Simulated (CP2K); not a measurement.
# CH6BSb (SMILES C[BH][SbH2]) at GFN2-xTB

Aim: the vertical electron affinity of CH6BSb at GFN2-xTB, from 2 runs. 

Program for the calculation: CP2K 2026.2.

7 further runs of the same task are left out: 2 that didn't finish, 5 set aside as unsound or not needed. Runs told in other sessions of the task aren't counted.

## (1) The system as given

CH6BSb: 9 atoms, total charge 0, spin state singlet. As SMILES, `C[BH][SbH2]`. Geometry: relaxed at PBE0-D4/def2-TZVP. This is one conformer, not always the lowest.

Bond lengths: C1–B2 1.551 Å, B2–Sb3 2.227 Å, C1–H4 1.102 Å, C1–H5 1.095 Å, C1–H6 1.091 Å, B2–H7 1.199 Å, Sb3–H8 1.703 Å, Sb3–H9 1.705 Å. Some angles: C1–B2–Sb3 123.7°, C1–B2–H7 119.7°, Sb3–B2–H7 116.5°, B2–C1–H4 105.1°, B2–C1–H5 112.5°, B2–C1–H6 116.5°, B2–Sb3–H8 95.0°, B2–Sb3–H9 95.1°, H4–C1–H5 104.9°, H4–C1–H6 107.2°.

## (2) The energy at GFN2-xTB

run.inp reads:

```
&GLOBAL
    PROJECT run
    RUN_TYPE ENERGY
    PRINT_LEVEL MEDIUM
&END GLOBAL

&FORCE_EVAL
    METHOD Quickstep
    &DFT
        CHARGE 0
        MULTIPLICITY 1
        # Quickstep
        &QS
            METHOD XTB
            EPS_DEFAULT 1.0E-10
            &XTB
                GFN_TYPE TBLITE
                &TBLITE
                    METHOD GFN2
                &END TBLITE
                CHECK_ATOMIC_CHARGES F
            &END XTB
        &END QS
        # no periodic images
        &POISSON
            PERIODIC NONE
            POISSON_SOLVER ANALYTIC
        &END POISSON
        # SCF settings
        &SCF
            SCF_GUESS ATOMIC
            EPS_SCF 1.0E-06
            MAX_SCF 150
            ADDED_MOS 2
            &DIAGONALIZATION
                ALGORITHM STANDARD
            &END DIAGONALIZATION
            &MIXING
                METHOD DIRECT_P_MIXING
                ALPHA 0.4
            &END MIXING
        &END SCF
        &PRINT
            &MOMENTS
                PERIODIC F
                REFERENCE COM
                MAX_MOMENT 1
            &END MOMENTS
            &MO ON
                ENERGIES T
                OCCUPATION_NUMBERS T
                NDIGITS 6
                &EACH
                    QS_SCF 0
                &END EACH
                ADD_LAST NUMERIC
            &END MO
            &HIRSHFELD OFF
            &END HIRSHFELD
        &END PRINT
    &END DFT
    &SUBSYS
        # vacuum box
        &CELL
            ABC [angstrom] 13.1 14.1 13.9
            PERIODIC NONE
        &END CELL
        &COORD
            C      5.964800     8.412900     5.981000
            B      7.047500     7.304000     6.034500
            Sb     8.076500     6.669200     7.905200
            H      5.023500     7.885500     5.757000
            H      6.109600     9.098800     5.140000
            H      5.804600     8.981500     6.897900
            H      7.414000     6.782700     5.019300
            H      7.919300     5.001200     7.600700
            H      6.680300     6.743800     8.880700
        &END COORD
    &END SUBSYS
&END FORCE_EVAL
```

Started as:

```
OMP_NUM_THREADS=1 cp2k.psmp -i run.inp > run.out 2>&1
```

The program printed:

```text
CP2K| version string:                                       CP2K version 2026.2
[...]
 GLOBAL| Method name                                                        CP2K
[...]
 GLOBAL| Run type                                                         ENERGY
[...]
                             - Atoms:                                          9
[...]
                             - Spherical basis functions:                     23
[...]
 Number of electrons:                                                         18
[...]
  *** SCF run converged in    14 steps ***
[...]
  Fermi energy:                                                -0.28953121513851
[...]
 TB_DIPOLE| Moment [Debye]          0.23334856       0.84288064      -0.18740944
 TB_DIPOLE| Derivative [a.u.]       0.00000000       0.00000000       0.00000000
[...]
 ENERGY| Total FORCE_EVAL ( QS ) energy [hartree]             -8.590889872714113
[...]
```

It took 0.24 s on 1 thread of Arm Neoverse V2, shared host.

## (3) The doublet anion

calc.inp reads:

```
&GLOBAL
  PROJECT_NAME calc
  RUN_TYPE ENERGY
  PRINT_LEVEL MEDIUM
&END GLOBAL

&FORCE_EVAL
  METHOD QS
  &DFT
    CHARGE -1
    MULTIPLICITY 2
    UKS T
    &QS
      METHOD XTB
      EPS_DEFAULT 1.0E-10
      &XTB
        GFN_TYPE TBLITE
        &TBLITE
          METHOD GFN2
        &END TBLITE
        CHECK_ATOMIC_CHARGES F
      &END XTB
    &END QS
    &POISSON
      PERIODIC NONE
      POISSON_SOLVER ANALYTIC
    &END POISSON
    &SCF
      SCF_GUESS ATOMIC
      EPS_SCF 1.0E-06
      MAX_SCF 150
      ADDED_MOS 4
      &DIAGONALIZATION
        ALGORITHM STANDARD
      &END DIAGONALIZATION
      &MIXING
        METHOD DIRECT_P_MIXING
        ALPHA 0.4
      &END MIXING
      &SMEAR ON
        METHOD FERMI_DIRAC
        ELECTRONIC_TEMPERATURE [K] 300
        FIXED_MAGNETIC_MOMENT 1.0
      &END SMEAR
    &END SCF
    ! extra output
    &PRINT
      &MOMENTS
        PERIODIC F
        REFERENCE COM
        MAX_MOMENT 1
      &END MOMENTS
      &MO ON
        ENERGIES T
        OCCUPATION_NUMBERS T
        NDIGITS 6
        &EACH
          QS_SCF 0
        &END EACH
        ADD_LAST NUMERIC
      &END MO
      &HIRSHFELD OFF
      &END HIRSHFELD
    &END PRINT
  &END DFT
  &SUBSYS
    ! vacuum box
    &CELL
      ABC [angstrom] 13.1 14.1 13.9
      PERIODIC NONE
    &END CELL
    &COORD
      C      5.964800     8.412900     5.981000
      B      7.047500     7.304000     6.034500
      Sb     8.076500     6.669200     7.905200
      H      5.023500     7.885500     5.757000
      H      6.109600     9.098800     5.140000
      H      5.804600     8.981500     6.897900
      H      7.414000     6.782700     5.019300
      H      7.919300     5.001200     7.600700
      H      6.680300     6.743800     8.880700
    &END COORD
  &END SUBSYS
&END FORCE_EVAL
```

Started as:

```
OMP_NUM_THREADS=1 cp2k.psmp -i calc.inp -o calc.out
```

The program printed:

```text
CP2K| version string:                                       CP2K version 2026.2
[...]
 GLOBAL| Method name                                                        CP2K
[...]
 GLOBAL| Run type                                                         ENERGY
[...]
                             - Atoms:                                          9
[...]
                             - Spherical basis functions:                     23
[...]
 Number of electrons:                                                         10
[...]
  *** SCF run converged in    22 steps ***
[...]
  Fermi energy:                                                -0.00377908715579
[...]
 TB_DIPOLE| Moment [Debye]          3.85630209       0.08713358       3.33464246
 TB_DIPOLE| Derivative [a.u.]       0.00000000       0.00000000       0.00000000
[...]
 ENERGY| Total FORCE_EVAL ( QS ) energy [hartree]             -8.721721387590732
[...]
```

Wall time 0.26 s (1 thread of Arm Neoverse V2, shared host).

## (4) Summary of results

Level: GFN2-xTB.

| quantity | value |
| --- | --- |
| singlet CH6BSb: total energy | -8.59089 Eh |
| singlet CH6BSb: dipole moment (from atomic charges alone) | 0.89 D |
| singlet CH6BSb: HOMO energy | -9.44 eV |
| singlet CH6BSb: LUMO energy | -6.98 eV |
| singlet CH6BSb: HOMO–LUMO gap | 2.46 eV |
| singlet CH6BSb: dispersion energy | -11.83 kJ/mol |
| doublet anion: total energy | -8.72172 Eh |
| doublet anion: HOMO energy (highest over α and β) | -0.13 eV |
| doublet anion: LUMO energy (lowest over α and β) | 0.48 eV |
| doublet anion: dispersion energy | -17.30 kJ/mol |
| vertical electron affinity (to the doublet anion) | 3.560 eV |

What this shows: At fixed nuclei the extra electron is bound by 3.56 eV (82 kcal/mol). A minimal valence basis can't be trusted even for the sign of an electron affinity. xTB total energies overstate such differences by several eV unless an empirical shift is taken off; none is applied here. The dipole (singlet CH6BSb) comes from point charges on the atoms alone, without atomic dipoles, so it is partial.
